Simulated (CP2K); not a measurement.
**PM3 run of CH4ClFOSn (SMILES O[C](F)(Cl)[SnH3])**

Aim: the vertical singlet–triplet gap of CH4ClFOSn at PM3, from 2 runs. 

The calculation is run with CP2K 2026.2.

2 further runs of the same task are left out: 2 set aside as unsound or not needed.

### 1 Starting point

CH4ClFOSn has 9 atoms, charge 0, and is taken as a singlet. SMILES: `O[C](F)(Cl)[SnH3]`. Geometry: a GFN2-xTB relaxation, a rough one for these elements and not checked as a minimum. This is one conformer, not always the lowest.

Bond lengths: O1–C2 1.344 Å, C2–F3 1.373 Å, C2–Cl4 1.804 Å, C2–Sn5 2.214 Å, O1–H6 0.969 Å, Sn5–H7 1.655 Å, Sn5–H8 1.658 Å, Sn5–H9 1.663 Å. Some angles: O1–C2–F3 109.5°, O1–C2–Cl4 111.2°, O1–C2–Sn5 108.9°, F3–C2–Cl4 104.6°, F3–C2–Sn5 113.7°, Cl4–C2–Sn5 108.9°, C2–O1–H6 111.3°, C2–Sn5–H7 105.3°, C2–Sn5–H8 107.8°, C2–Sn5–H9 108.6°.

### 2 Energy and forces at PM3

The input, job.inp:

```
&GLOBAL
 PROJECT_NAME job
 RUN_TYPE ENERGY_FORCE
 PRINT_LEVEL MEDIUM
&END GLOBAL

&FORCE_EVAL
 METHOD Quickstep
 &DFT
  &QS
   METHOD PM3
   EPS_DEFAULT 1.0E-10
   &SE
    &COULOMB
     CUTOFF [angstrom] 50
     RC_RANGE [angstrom] 0
    &END COULOMB
    &EXCHANGE
     CUTOFF [angstrom] 50
     RC_RANGE [angstrom] 0
    &END EXCHANGE
   &END SE
  &END QS
  &POISSON
   PERIODIC NONE
   POISSON_SOLVER ANALYTIC
  &END POISSON
  # SCF settings
  &SCF
   SCF_GUESS ATOMIC
   EPS_SCF 1.0E-06
   MAX_SCF 100
   &DIAGONALIZATION
    ALGORITHM STANDARD
   &END DIAGONALIZATION
   &MIXING
    METHOD DIRECT_P_MIXING
    ALPHA 0.4
   &END MIXING
  &END SCF
  &PRINT
   &MOMENTS
    PERIODIC F
    REFERENCE COM
    MAX_MOMENT 1
   &END MOMENTS
   &MO ON
    ENERGIES T
    OCCUPATION_NUMBERS T
    NDIGITS 6
    &EACH
     QS_SCF 0
    &END EACH
    ADD_LAST NUMERIC
   &END MO
   &HIRSHFELD OFF
   &END HIRSHFELD
  &END PRINT
 &END DFT
 &SUBSYS
  &CELL
   ABC 14.7 16.3 16.6
   PERIODIC NONE
  &END CELL
  &COORD
   UNIT bohr
   O      1.7532123     2.6558022    -0.5012499
   C     -0.1990826     1.1303964    -1.0594372
   F     -2.3911650     2.5159625    -1.1111212
   Cl     0.0897809    -0.1431279    -4.2075130
   Sn    -0.2735001    -2.0302462     1.6795697
   H      1.8156111     4.0959058    -1.6309092
   H      2.6134345    -3.2333403     1.6298510
   H     -2.4012750    -4.1053544     0.6876713
   H     -1.0069784    -0.8859792     4.5131384
  &END COORD
  &TOPOLOGY
   &CENTER_COORDINATES
   &END CENTER_COORDINATES
  &END TOPOLOGY
 &END SUBSYS
 &PRINT
  &FORCES ON
  &END FORCES
 &END PRINT
&END FORCE_EVAL
```

Run with:

```
$ OMP_NUM_THREADS=1 cp2k.psmp -i job.inp > job.out 2>&1
```

The log of the run, shortened:

```text
CP2K| version string:                                       CP2K version 2026.2
[...]
 GLOBAL| Method name                                                        CP2K
[...]
 GLOBAL| Run type                                                   ENERGY_FORCE
[...]
                             - Atoms:                                          9
[...]
                             - Spherical basis functions:                     24
[...]
 Number of electrons:                                                         32
[...]
     1 P_Mix/Diag. 0.40E+00    0.0     0.78502262       -42.9247747497 -4.29E+01
[...]
    21 DIIS/Diag.  0.30E-06    0.0     0.00000073       -48.1830393103 -4.87E-12
  *** SCF run converged in    21 steps ***
  Core-core repulsion energy [eV]:                           2343.14996596804895
  Core Hamiltonian energy [eV]:                             -2108.29917162795573
  Two-electron integral energy [eV]:                        -3091.95594477627583
  Electronic energy [eV]:                                   -3654.27714401609319
  Total energy [eV]:                                        -1311.12717804804470
  Atomic reference energy [eV]:                              1308.70310391089743
  Heat of formation [kcal/mol]:                               -55.90048201673832
[...]
 SE_DIPOLE| Moment [Debye]         -0.43343924       0.40577395      -0.94641123
 SE_DIPOLE| Derivative [a.u.]       0.00000000       0.00000000       0.00000000
 ENERGY| Total FORCE_EVAL ( QS ) energy [hartree]            -48.183039310298113
 FORCES| Atomic forces [hartree/bohr]
 FORCES|   Atom     x               y               z               |f|
 FORCES|      1  1.53395126E-02  3.10278184E-02 -1.16913263E-04   3.46127120E-02
 FORCES|      2 -3.98171622E-02  3.72689448E-04 -1.04051356E-02   4.11559491E-02
 FORCES|      3  1.77090315E-02 -1.45792852E-03  8.36861256E-03   1.96410038E-02
 FORCES|      4  5.11796317E-03 -1.00506928E-02 -1.14139754E-02   1.60464578E-02
 FORCES|      5  6.54180919E-04  3.75043957E-03 -2.21634126E-03   4.40521489E-03
 FORCES|      6 -3.98194288E-04 -1.18958461E-02  8.36979109E-03   1.45507085E-02
 FORCES|      7  1.39916408E-02 -6.88003457E-03  7.98464645E-04   1.56121246E-02
 FORCES|      8 -9.75361302E-03 -9.11618262E-03 -4.47407510E-03   1.40803090E-02
 FORCES|      9 -2.84335954E-03  4.24973723E-03  1.10895723E-02   1.22116164E-02
 FORCES| Sum    -1.09634524E-15  1.94289029E-16  1.38777878E-17
 FORCES| Total atomic force                                       1.11351412E-15
[...]
```

Run time: 0.22 s. Hardware: 1 thread of Arm Neoverse V2, shared host.

### 3 The triplet at the same level

The input, molecule.inp:

```
&GLOBAL
  PROJECT molecule
  RUN_TYPE ENERGY_FORCE
  PRINT_LEVEL MEDIUM
&END GLOBAL

&FORCE_EVAL
  METHOD QS
  &DFT
    MULTIPLICITY 3
    UKS T
    &QS
      METHOD PM3
      EPS_DEFAULT 1.0E-10
      &SE
        &COULOMB
          CUTOFF [angstrom] 50
          RC_RANGE [angstrom] 0
        &END COULOMB
        &EXCHANGE
          CUTOFF [angstrom] 50
          RC_RANGE [angstrom] 0
        &END EXCHANGE
      &END SE
    &END QS
    &POISSON
      PERIODIC NONE
      POISSON_SOLVER ANALYTIC
    &END POISSON
    &SCF
      SCF_GUESS ATOMIC
      EPS_SCF 1.0E-06
      MAX_SCF 80
      ADDED_MOS 4
      &DIAGONALIZATION
        ALGORITHM STANDARD
      &END DIAGONALIZATION
      &MIXING
        METHOD DIRECT_P_MIXING
        ALPHA 0.4
      &END MIXING
    &END SCF
    &PRINT
      &MOMENTS
        PERIODIC F
        REFERENCE COM
        MAX_MOMENT 1
      &END MOMENTS
      &MO ON
        ENERGIES T
        OCCUPATION_NUMBERS T
        NDIGITS 6
        &EACH
          QS_SCF 0
        &END EACH
        ADD_LAST NUMERIC
      &END MO
      &HIRSHFELD OFF
      &END HIRSHFELD
    &END PRINT
  &END DFT
  &SUBSYS
    &CELL
      ABC 14.7 16.3 16.6
      PERIODIC NONE
    &END CELL
    &COORD
      UNIT bohr
      O      1.7532123     2.6558022    -0.5012499
      C     -0.1990826     1.1303964    -1.0594372
      F     -2.3911650     2.5159625    -1.1111212
      Cl     0.0897809    -0.1431279    -4.2075130
      Sn    -0.2735001    -2.0302462     1.6795697
      H      1.8156111     4.0959058    -1.6309092
      H      2.6134345    -3.2333403     1.6298510
      H     -2.4012750    -4.1053544     0.6876713
      H     -1.0069784    -0.8859792     4.5131384
    &END COORD
    &TOPOLOGY
      &CENTER_COORDINATES
      &END CENTER_COORDINATES
    &END TOPOLOGY
  &END SUBSYS
  &PRINT
    &FORCES ON
    &END FORCES
  &END PRINT
&END FORCE_EVAL
```

Run with:

```
$ OMP_NUM_THREADS=1 cp2k.psmp -i molecule.inp > molecule.out 2>&1
```

The log of the run, shortened:

```text
CP2K| version string:                                       CP2K version 2026.2
[...]
 GLOBAL| Method name                                                        CP2K
[...]
 GLOBAL| Run type                                                   ENERGY_FORCE
[...]
                             - Atoms:                                          9
[...]
                             - Spherical basis functions:                     24
[...]
 Number of electrons:                                                         17
[...]
     1 P_Mix/Diag. 0.40E+00    0.0     0.44843437       -42.9247747497 -4.29E+01
[...]
    26 DIIS/Diag.  0.17E-06    0.0     0.00000028       -48.0906743426 -1.27E-12
  *** SCF run converged in    26 steps ***
  Core-core repulsion energy [eV]:                           2343.14996596804895
  Core Hamiltonian energy [eV]:                             -2098.27517881398308
  Two-electron integral energy [eV]:                        -3106.97717322083599
  Electronic energy [eV]:                                   -3651.76376542440084
  Total energy [eV]:                                        -1308.61379945635213
  Atomic reference energy [eV]:                              1308.70310391089743
  Heat of formation [kcal/mol]:                                 2.05940980880941
[...]
 ENERGY| Total FORCE_EVAL ( QS ) energy [hartree]            -48.090674342571646
 FORCES| Atomic forces [hartree/bohr]
 FORCES|   Atom     x               y               z               |f|
 FORCES|      1  2.54465315E-03  5.00028681E-03  2.56325279E-03   6.16833792E-03
 FORCES|      2 -3.22720001E-02  8.42271199E-02 -6.60485971E-02   1.11794932E-01
 FORCES|      3  2.92948921E-02 -2.02142035E-02  2.06051826E-02   4.11263696E-02
 FORCES|      4  3.98068311E-03 -2.38844747E-02  1.07434015E-02   2.64902745E-02
 FORCES|      5 -1.69430734E-03 -2.05061445E-02  8.11227900E-03   2.21174526E-02
 FORCES|      6 -3.40334984E-03 -9.32685206E-03  1.31263698E-02   1.64582667E-02
 FORCES|      7  1.51373261E-02 -8.25136738E-03  1.71111619E-03   1.73248845E-02
 FORCES|      8 -1.04599398E-02 -1.23997364E-02 -2.51779053E-03   1.64165488E-02
 FORCES|      9 -3.12795736E-03  5.35537186E-03  1.17047857E-02   1.32463630E-02
 FORCES| Sum    -2.22044605E-16 -1.62370117E-15 -5.41233725E-16
 FORCES| Total atomic force                                       1.72587463E-15
[...]
```

Wall time 0.26 s (1 thread of Arm Neoverse V2, shared host).

### 4 Outcome

Level: PM3.

```
                                          quantity           value
                             singlet: total energy    -48.18304 Eh
                            singlet: dipole moment          1.12 D
                              singlet: HOMO energy       -10.67 eV
singlet: heat of formation at this unrelaxed shape  -55.9 kcal/mol
                 singlet: largest force on an atom      2.116 eV/Å
                             triplet: total energy    -48.09067 Eh
                            triplet: dipole moment          2.64 D
       triplet: HOMO energy (highest over α and β)        -8.58 eV
        triplet: LUMO energy (lowest over α and β)        -4.25 eV
triplet: heat of formation at this unrelaxed shape    2.1 kcal/mol
                 triplet: largest force on an atom      5.749 eV/Å
  vertical energy of the triplet above the singlet        2.513 eV
```

In words: At this shape the triplet lies 2.51 eV (58 kcal/mol) above the singlet. The largest force (singlet) is 2.12 eV/Å: the shape isn't a stationary point for this species at this level.
